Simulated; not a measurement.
# FeP3: which structure is lowest, part 2 of 4

Aim: relax 2 candidate structures of FeP3 by the same steps and rank them by energy.

DFT PBE, scalar-relativistic, plane waves, PAW.

## Step 4: Full relaxation (candidate A)

Contents of input.yaml:

```yaml
crystal:
  lattice:
    - [4.3554920119, 0.0, 0.0]
    - [0.0, 4.3554920119, 0.0]
    - [0.0, 0.0, 4.3554920119]
  atoms:
    - { symbol: Fe, position: [0.0, 0.0, 0.0], spin: 0.97 }
    - { symbol: P, position: [0.5, 0.0, 0.0] }
    - { symbol: P, position: [0.0, 0.5, 0.0] }
    - { symbol: P, position: [0.0, 0.0, 0.5] }
basis:
  ecutwfc: 420
kpoints:
  mp_grid: { grid: [10, 10, 10] }
hamiltonian:
  xc: pbe
scf:
  occupations: { method: gaussian, width: 0.1 }
output:
  forces: true
  stress: true
  eigenvalues: true
  populations: true
magnetization:
  spin_polarized: true
relax:
  adjacent_minimum: "off"
  f_tol: 0.01
  max_steps: 80
  cell: { stress_tol: 0.05 }
```

The run is started by

```sh
$ dft run input.yaml --threads 1 --pin off --max-ram 2560MiB --backend cpu --events-out ev --progress --plain --runs-dir out
```

What it wrote:

```text
Warning: RAYON_NUM_THREADS=1 ignored (pool sized by the plan → 1); use --threads N
Engine: dft, x86_64-unknown-linux-gnu
Pseudopotentials: kind: paw
Pseudopotential: Fe, paw, valence charge 16, recommended cutoff 420 eV (normal), Fe.paw
Pseudopotential: P, paw, valence charge 5, recommended cutoff 420 eV (normal), P.paw
Functional definition: PBE
  parameter kappa = 0.804
  parameter beta = 0.06672455060314922
  exchange = pbe_x(kappa = kappa, mu = beta*pi^2/3)
  correlation = pbe_c(beta = beta)
Crystal: 4 atoms, lattice volume = 82.625 Å³
Basis set: ecut = 420 eV, 1575 PW (Γ), exchange–correlation on 60×60×60 points (8 copies of the dense FFT grid, shifted against one another)
Bands: 20, of which v1, the nominal top of the filled ones, is band 16 counted from 1 (15 counted from 0)
Symmetry: 48 space group operations
Space group: Pm-3m (ITA 221), of the structure as read, at distance tolerance 4.4e-5 Å
Magnetic group: BNS 221.92 (UNI 1594), of the structure as read, at distance tolerance 4.4e-5 Å
k-points: 56 of 1000
Non-local potential: Fe, projectors of the file, l = 0: 3, l = 1: 2, l = 2: 3, l = 3: 1
Non-local potential: P, projectors of the file, l = 0: 2, l = 1: 2, l = 2: 2
PAW form: soft (Blöchl's): semilocal exchange-correlation on the pseudo side does not see the compensation charge
PAW one-centre angular grid: Fe, 590 points (default); XC on 64 Gauss nodes
PAW one-centre angular grid: P, 110 points (default); XC on 64 Gauss nodes
Initial density: superposition of atomic densities (chi_scale 0.1, normalization cell)
Starting moments: Σ|m| = 0.97 μB on 1 of 4 sites
Initial wavefunctions: pseudopotential atomic-orbital guess
Functional: x = pbe(κ = 0.804, μ = 0.2195149727645171), c = pbe(β = 0.06672455060314922)
SCF iter   1: F=—  HF=-6743.150145 eV  |F-HF|=—  |Δ(HF+E_count)|=         —  Δρ=3.16e-2 (↑1.73e-2 ↓3.16e-2)  dr2=1.37e0  dr2_m=1.06e-1  M=1.154 μB ∫|m|=1.246 μB  β_m=0.30  ethr=3.10e-3  ⟨swp⟩=7.4  Hψ=12556  notcnv=0
Mixer restart at iter 1: flushing history
preconditioner: auto → Kerker (q_TF=auto, 2.317 Å⁻¹)  [metal: Δε(μ)=0.003 eV  Ē_g=6.451 eV  σ=0.100 eV  W_gap=0.02  n_scr=18 (ndim 8)  ℏωp=19.6 eV  f_vac=0.042  D(μ)=3.60/eV (n_scr^D=26)]
spin=Collinear: Kerker preconditioning applied to the charge; magnetization (m = ρ↑ − ρ↓) channel mixes plain (no charge-response kernel on spin).
SCF iter   2: F=—  HF=-6742.887340 eV  |F-HF|=—  |Δ(HF+E_count)|=   2.63e-1  Δρ=1.85e-2 (↑1.85e-2 ↓1.50e-2)  dr2=1.41e0  dr2_m=6.37e-2  M=1.133 μB ∫|m|=1.254 μB  β_m=0.41  ethr=3.10e-3  ⟨swp⟩=2.0  Hψ=3512  notcnv=0  defer=3
SCF iter   3: F=—  HF=-6743.990904 eV  |F-HF|=—  |Δ(HF+E_count)|=    1.10e0  Δρ=1.32e-2 (↑1.32e-2 ↓1.16e-2)  dr2=1.02e0  dr2_m=2.32e-2  M=1.116 μB ∫|m|=1.273 μB  β_m=0.44  ethr=3.10e-3  ⟨swp⟩=2.2  Hψ=3528  notcnv=0
SCF iter   4: F=—  HF=-6744.731923 eV  |F-HF|=—  |Δ(HF+E_count)|=   7.41e-1  Δρ=6.08e-3 (↑5.27e-3 ↓6.08e-3)  dr2=2.68e-1  dr2_m=1.63e-3  M=1.088 μB ∫|m|=1.295 μB  β_m=0.69  ethr=3.10e-3  ⟨swp⟩=2.8  Hψ=4539  notcnv=0
SCF iter   5: F=—  HF=-6744.617411 eV  |F-HF|=—  |Δ(HF+E_count)|=         —  Δρ=8.35e-3 (↑8.35e-3 ↓6.53e-3)  dr2=1.70e-1  dr2_m=8.68e-4  M=1.062 μB ∫|m|=1.307 μB  β_m=0.69  ethr=8.65e-4  ⟨swp⟩=3.4  Hψ=4694  notcnv=1  defer=1
Mixer restart at iter 5: flushing history
SCF iter   6: F=—  HF=-6744.745546 eV  |F-HF|=—  |Δ(HF+E_count)|=   1.28e-1  Δρ=8.64e-3 (↑8.64e-3 ↓6.42e-3)  dr2=1.18e-1  dr2_m=1.01e-3  M=1.075 μB ∫|m|=1.317 μB  β_m=0.53  ethr=5.47e-4  ⟨swp⟩=2.7  Hψ=5287  notcnv=0
SCF iter   7: F=—  HF=-6744.701346 eV  |F-HF|=—  |Δ(HF+E_count)|=   4.42e-2  Δρ=3.45e-3 (↑2.25e-3 ↓3.45e-3)  dr2=3.26e-2  dr2_m=3.23e-4  M=1.083 μB ∫|m|=1.327 μB  β_m=0.64  ethr=3.80e-4  ⟨swp⟩=2.3  Hψ=4493  notcnv=0
SCF iter   8: F=—  HF=-6744.713031 eV  |F-HF|=—  |Δ(HF+E_count)|=   1.17e-2  Δρ=1.60e-3 (↑1.60e-3 ↓6.46e-4)  dr2=3.18e-3  dr2_m=2.39e-4  M=1.095 μB ∫|m|=1.342 μB  β_m=0.82  ethr=1.05e-4  ⟨swp⟩=2.3  Hψ=3996  notcnv=0
SCF iter   9: F=—  HF=-6744.714097 eV  |F-HF|=—  |Δ(HF+E_count)|=   1.07e-3  Δρ=7.79e-4 (↑7.79e-4 ↓4.97e-4)  dr2=1.35e-3  dr2_m=1.82e-5  M=1.094 μB ∫|m|=1.343 μB  β_m=0.91  ethr=1.03e-5  ⟨swp⟩=2.0  Hψ=2978  notcnv=0
SCF iter  10: F=—  HF=-6744.714793 eV  |F-HF|=—  |Δ(HF+E_count)|=   6.97e-4  Δρ=3.27e-4 (↑3.27e-4 ↓2.89e-4)  dr2=3.57e-4  dr2_m=3.62e-7  M=1.096 μB ∫|m|=1.346 μB  β_m=0.94  ethr=4.36e-6  ⟨swp⟩=2.2  Hψ=3198  notcnv=0
SCF iter  11: F=—  HF=-6744.714888 eV  |F-HF|=—  |Δ(HF+E_count)|=   9.46e-5  Δρ=2.26e-5 (↑1.92e-5 ↓2.26e-5)  dr2=7.32e-7  dr2_m=2.28e-7  M=1.096 μB ∫|m|=1.347 μB  β_m=0.97  ethr=1.15e-6  ⟨swp⟩=2.0  Hψ=3190  notcnv=0
SCF iter  12: F=—  HF=-6744.714892 eV  |F-HF|=—  |Δ(HF+E_count)|=   4.03e-6  Δρ=4.51e-6 (↑4.51e-6 ↓3.49e-6)  dr2=3.03e-8  dr2_m=7.16e-10  M=1.097 μB ∫|m|=1.348 μB  β_m=0.98  ethr=2.36e-9  ⟨swp⟩=2.9  Hψ=4363  notcnv=0
iter 13 did not close the SCF: its close was put off until two iterations running show no level that it waits for move by more than its bar (scf_convergence_deferred on its scf_iter line)
SCF iter  13: F=-6744.714892 eV  HF=-6744.714892 eV  |F-HF|=5.85e-8  |Δ(HF+E_count)|=   1.21e-7  Δρ=6.66e-6 (↑2.82e-6 ↓6.66e-6)  dr2=7.88e-8  dr2_m=3.10e-9  M=1.097 μB ∫|m|=1.347 μB  β_m=0.99  ethr=9.79e-11  ⟨swp⟩=4.2  Hψ=10543  notcnv=0
SCF iter  14: F=-6744.714892 eV  HF=-6744.714892 eV  |F-HF|=1.26e-10  |Δ(HF+E_count)|=   7.40e-9  Δρ=5.99e-7 (↑5.69e-7 ↓5.99e-7)  dr2=1.08e-9  dr2_m=2.63e-12  M=1.097 μB ∫|m|=1.347 μB  ethr=9.79e-11  ⟨swp⟩=2.2  Hψ=7346  notcnv=0
SCF 1 converged in 14 iterations: F = -6744.714892 eV  dr2 = 1.08e-9
relax step   1: F+E_penalty+E_count = -6744.71489193 eV  Δ(F+E_penalty+E_count) = +0.000e0 eV  max|allowed force component| = 1.471e-30 eV/Å  Δτ_max = 0.0000 Å  P = +0.957 GPa  Ω = 82.625 Å³  (14 SCF iters, dr2 threshold 1.00e-7 eV, accepted)
[... 18 lines left out ...]
relax step   2: F+E_penalty+E_count = -6744.71727628 eV  Δ(F+E_penalty+E_count) = -2.384e-3 eV  max|allowed force component| = 5.274e-31 eV/Å  Δτ_max = 0.0000 Å  P = +0.367 GPa  Ω = 83.233 Å³  energy of the carried Pulay correction = -1.187e-4 eV  (9 SCF iters, dr2 threshold 4.00e-7 eV, accepted)
[... 14 lines left out ...]
relax step   3: F+E_penalty+E_count = -6744.71765148 eV  Δ(F+E_penalty+E_count) = -3.752e-4 eV  max|allowed force component| = 1.982e-31 eV/Å  Δτ_max = 0.0000 Å  P = +0.012 GPa  Ω = 83.617 Å³  energy of the carried Pulay correction = -1.931e-4 eV  (9 SCF iters, dr2 threshold 3.37e-7 eV, accepted)
[... 18 lines left out ...]
relax step   4: F+E_penalty+E_count = -6744.71785997 eV  Δ(F+E_penalty+E_count) = -2.085e-4 eV  max|allowed force component| = 5.362e-31 eV/Å  Δτ_max = 0.0000 Å  P = +0.016 GPa  Ω = 83.617 Å³  stress off target by 1.58e-2 GPa  SCF on the basis re-selected at this cell (its energy is not comparable with the rows above)  (13 SCF iters)
basis re-selected at this cell: Δ(F+E_penalty+E_count) = -2.085e-4 eV, ΔP = +0.004 GPa vs the last step (what re-selecting the basis moved, of the pressure what is left beyond the Pulay correction that the steps carried, after the strain that the cell walked since its last selection, with what the two solves' SCF thresholds leave and, on support functions, any second-order correction that the steps lacked; it is no measure of the basis error at this ecutwfc). This SCF's stress stands 1.58e-2 GPa from its target on what of the cell is left free (relax.cell.stress_tol is 5.00e-2 GPa) and its largest allowed force component is 5.36e-31 eV/Å (relax.f_tol is 1.00e-2 eV/Å): within both
SCF converged after 13 iterations
Magnetization: 1.1281 μB (16.0640 up, 14.9360 down)
Absolute magnetization: 1.3879 μB (∫|ρ↑−ρ↓|, with the PAW one-centre terms)
Spin contamination: 0.0884 ħ² per cell (⟨S²⟩ above its minimum at these occupations)
Per-site moments (μB) at R_I (Å): [(1.0644724112084798, 0.9018994805713632), (-0.010636009534524565, 0.9018994805713632), (-0.010636009534524699, 0.9018994805713632), (-0.01063600953452452, 0.9018994805713632)]
Free energy (F): -6744.717860 eV
Harris-Foulkes:  -6744.717860 eV  (|F-HF|=1.91e-11)
Internal energy: -6744.701993 eV  (E = F + TS)
E sigma→0 (E₀):  -6744.709926 eV
Entropy (-TS):   -0.015867 eV (-3.967 meV/atom)
Fermi energy:    6.746403 eV
--- Per-component energies (eV) ---
  E_band       = -404.654581
  E_kinetic    = 560.113823
  E_local      = -4334.403018  (includes V_loc(G=0)·N_el)
  E_nonlocal   = 316.037560
  E_hartree    = 1851.078176
  E_xc         = -299.057249
  E_vxc        = -329.903472  (∫ρ·V_xc dr)
  E_paw        = -3072.500307  (= ΣΔE_a)
  E_vpaw       = -318.656239  (= ΣTr[D̂ρ^β])
  E_aug_tail   = 0.000792  (compensation charges beyond the density's cutoff)
  E_ewald      = -1765.971769
  E_smearing   = -0.015867  (= −TS)
  E_closure    = 0.000000  (closes the sum)
  Σ components = -6744.717860   (vs F -6744.717860, Δ=0.00e0)
--- Forces (eV/Å), atoms counted from 1 ---
  atom   1  Fe     0.00000000    -0.00000000    -0.00000000
  atom   2  P      0.00000000    -0.00000000     0.00000000
  atom   3  P      0.00000000     0.00000000    -0.00000000
  atom   4  P      0.00000000     0.00000000     0.00000000
  max |Σ_I F_I| component: 7.81e-31 eV/Å
--- Stress (GPa, compression-positive) ---
        0.015783      -0.000000      -0.000000
       -0.000000       0.015783      -0.000000
       -0.000000      -0.000000       0.015783
  P = ⅓ Tr σ = 0.0158 GPa (0.158 kbar)
--- Band table (eV; the first three rows and the last of 112) ---
  k-point 0 ↑: bands = ["-81.4340", "-47.5404", "-47.5404", "-47.5404", "-6.4254", "-2.7097", "-2.7097", "2.1444", "2.1444", "2.1444", "3.8037", "3.8037", "3.8037", "5.7214", "5.7214", "6.9360", "6.9360", "6.9360", "8.3845", "8.3845"]
  k-point 1 ↑: bands = ["-81.4340", "-47.5405", "-47.5404", "-47.5404", "-6.3669", "-2.7954", "-2.6991", "2.0551", "2.1777", "2.1777", "3.7516", "3.7516", "3.8058", "5.7220", "5.7882", "6.8079", "6.9620", "6.9620", "8.2639", "8.3292"]
  k-point 2 ↑: bands = ["-81.4339", "-47.5408", "-47.5404", "-47.5404", "-6.1982", "-3.0420", "-2.6711", "1.8856", "2.2758", "2.2758", "3.6059", "3.6059", "3.8116", "5.7238", "5.8231", "6.5031", "7.0284", "7.0284", "8.0359", "8.1944"]
  k-point 55 ↓: bands = ["-80.1624", "-46.3050", "-46.3050", "-46.3050", "-3.4163", "-3.4163", "-3.4163", "-0.6047", "1.7501", "1.7501", "1.7501", "2.6083", "2.6083", "7.0769", "7.0769", "7.0769", "9.5394", "9.5394", "9.5394", "9.6800"]
--- Relaxed structure (3 steps of the walk, 3 accepted, 1 SCFs on fresh bases) ---
  F+E_penalty+E_count = -6744.71785997 eV   max|allowed force component| = 5.362e-31 eV/Å   (the final SCF, on the basis selected at the relaxed cell)
  cell:  # Å, volume = 83.6166 Å³
    - [4.37284596640661, 1.5086451231033347e-33, -2.246918268451775e-34]
    - [1.5086451231033347e-33, 4.37284596640661, 0.0]
    - [-2.246918268451775e-34, 0.0, 4.37284596640661]
  atoms:
    - { symbol: Fe, position: [-3.0587289042796065e-38, 3.148691519197054e-39, 1.7992522966323673e-39] }
    - { symbol: P, position: [0.5, -2.249065371197068e-39, -1.799252296648683e-39] }
    - { symbol: P, position: [-1.6193270669843492e-38, 0.5, -1.7992522966487312e-39] }
    - { symbol: P, position: [-2.339027985661997e-38, 2.653897137532456e-38, 0.5] }
--- Löwdin populations: 4 sites ---
  site symbol       q [e]    m [muB]
     0     Fe     15.7365     1.0615
     1      P      4.9916     0.0277
     2      P      4.9916     0.0277
     3      P      4.9916     0.0277
  spilling = 0.009317 (of n_electrons = 31.000000)
```

It took 42 s on 1 thread of Intel Xeon 6975P-C (Granite Rapids), shared host; peak memory 0.49 GiB.

Step by step:

```
step  energy from step 1 (eV/cell)  largest force component (eV/Å)  pressure (GPa)  volume (Å³)
   1                        0.0000                          0.0000            0.96        82.63
   2                       -0.0024                          0.0000            0.37        83.23
   3                       -0.0028                          0.0000            0.01        83.62
   4                       -0.0030                          0.0000            0.02        83.62
```

Step 1 is the start. Step 4 repeats the geometry before it on a plane-wave basis chosen anew for that cell, so its energy need not be comparable with the rows above.

|  | before | after | change |
| --- | --- | --- | --- |
| a (Å) | 4.355 | 4.373 | +0.4 % |
| b (Å) | 4.355 | 4.373 | +0.4 % |
| c (Å) | 4.355 | 4.373 | +0.4 % |
| volume (Å³/atom) | 20.66 | 20.90 | +1.2 % |
| shortest distance (Å) | 2.178 | 2.186 | +0.4 % |
| space group (0.01 Å) | Pm-3m | Pm-3m | same |

The run keeps the 48 symmetry operations of the start, so it could not have lowered the symmetry.

Per atom:

```
atom  moment in the atom's sphere (μB)  Löwdin electrons
 Fe1                              1.06             15.74
  P2                             -0.01              4.99
  P3                             -0.01              4.99
  P4                             -0.01              4.99
```

The Löwdin counts miss 0.29 of the 31 electrons, which the atomic orbitals do not span, so they are no charges.

(Continued in part 3 of 4.)
